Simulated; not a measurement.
# UCAM-B3LYP/def2-TZVPP (core potential) run of CaI (SMILES [Ca][I])

What is the electronic atomisation energy of CaI at UCAM-B3LYP/def2-TZVPP (core potential)? 

The calculation is run with an electronic-structure code.

35 further runs of the same task are left out: 5 that didn't finish, 30 set aside as unsound or not needed.

### 1 The molecule

The species is CaI (2 atoms), meant as a doublet with charge 0. As SMILES, `[Ca][I]`. The coordinates come from a PBE0-D4/def2-TZVP relaxation.

Bond lengths: Ca1–I2 2.825 Å.

### 2 The energy at UCAM-B3LYP/def2-TZVPP (core potential)

The input, input.yaml:

```yaml
crystal:
  periodic: [false, false, false]
  atoms:
    - symbol: Ca
      position_ang: [-0.000000, -0.000000, 0.051180]
    - symbol: I
      position_ang: [0.000000, 0.000000, 2.876020]
basis:
  gaussian:
    orbitals: def2-TZVPP
magnetization:
  spin_polarized: true
  initial_magnetization: 1
hamiltonian:
  xc: {name: CAM-B3LYP}
accuracy: high
output: {orbitals: {seedname: orbitals}}
```

On the command line:

```sh
$ dft run input.yaml --threads 1 --pin off --max-ram 3480MiB --events-out events.jsonl --progress --plain --runs-dir runs
```

Standard output:

```text
Warning: RAYON_NUM_THREADS=1 ignored (pool sized by the plan → 1); use --threads N
Functional definition: CAM-B3LYP
  name "CAM-B3LYP"
  parameter alpha = 0.19
  parameter beta = 0.46
  parameter omega = 0.33/bohr
  parameter ac = 0.81
  exchange = (1 - alpha - beta)*b88_x + beta*b88_x_sr(omega) + alpha*exact_x + beta*exact_x_lr(omega)
  correlation = (1 - ac)*vwn5_c + ac*lyp_c
1464 factors; integrals over basis functions are off by at most 3.7e-9 eV
378 factors; integrals over basis functions are off by at most 1.9e-9 eV
mean field evaluation 1: about -26540.6266 eV, gradient 8.8e0 eV
mean field evaluation 2: about -26541.0983 eV, gradient 8.7e0 eV
mean field evaluation 4: about -26541.4743 eV, gradient 5.0e-1 eV
mean field evaluation 8: about -26541.5431 eV, gradient 5.5e-2 eV
mean field evaluation 16: about -26541.5432 eV, gradient 6.5e-4 eV
mean field -26541.54315334 eV, -975.3837203812 hartree, gradient 5.2e-8 eV, S^2 0.750367; 0 other end points of the search recorded, 0 dependent functions left out
reference -26541.54316583 eV, -975.3837208401 hartree; 23, 22 occupied and 63, 64 virtual orbitals, 1464 factors
Total energy: -26541.54316583 eV, -975.3837208401 hartree
```

It took 16 s on 1 thread of Arm Neoverse V1, shared host; peak memory 0.4 GiB.

### 3 The Ca atom

The input, in.yaml:

```yaml
crystal:
  periodic: [false, false, false]
  atoms:
    - {symbol: Ca, position_ang: [0.000000, 0.000000, 0.000000]}
basis:
  gaussian:
    orbitals: def2-TZVPP
hamiltonian:
  xc: {name: CAM-B3LYP}
accuracy: high
```

Run the same way, it converges to -677.58434 Eh (log not shown).

### 4 The I atom

The input, job.yaml:

```yaml
crystal:
  periodic: [false, false, false]
  atoms:
    - {symbol: I, position_ang: [0.000000, 0.000000, 0.000000]}
basis:
  gaussian: {orbitals: def2-TZVPP}
magnetization: {spin_polarized: true, initial_magnetization: 1}
hamiltonian: {xc: {name: CAM-B3LYP}}
accuracy: high
```

Run the same way, it converges to -297.68730 Eh (log not shown).

### 5 What came out

Level: UCAM-B3LYP/def2-TZVPP (core potential).

```
                                    quantity          value
                      molecule: total energy  -975.38372 Eh
molecule: HOMO energy (highest over α and β)       -5.45 eV
 molecule: LUMO energy (lowest over α and β)       -1.88 eV
                              molecule: ⟨S²⟩          0.750
                       Ca atom: total energy  -677.58434 Eh
                        I atom: total energy  -297.68730 Eh
                                I atom: ⟨S²⟩          0.753
               electronic atomisation energy       3.050 eV
```

In words: Taking the molecule apart into free atoms costs 3.05 eV (294 kJ/mol), before zero-point energy and without spin-orbit coupling.
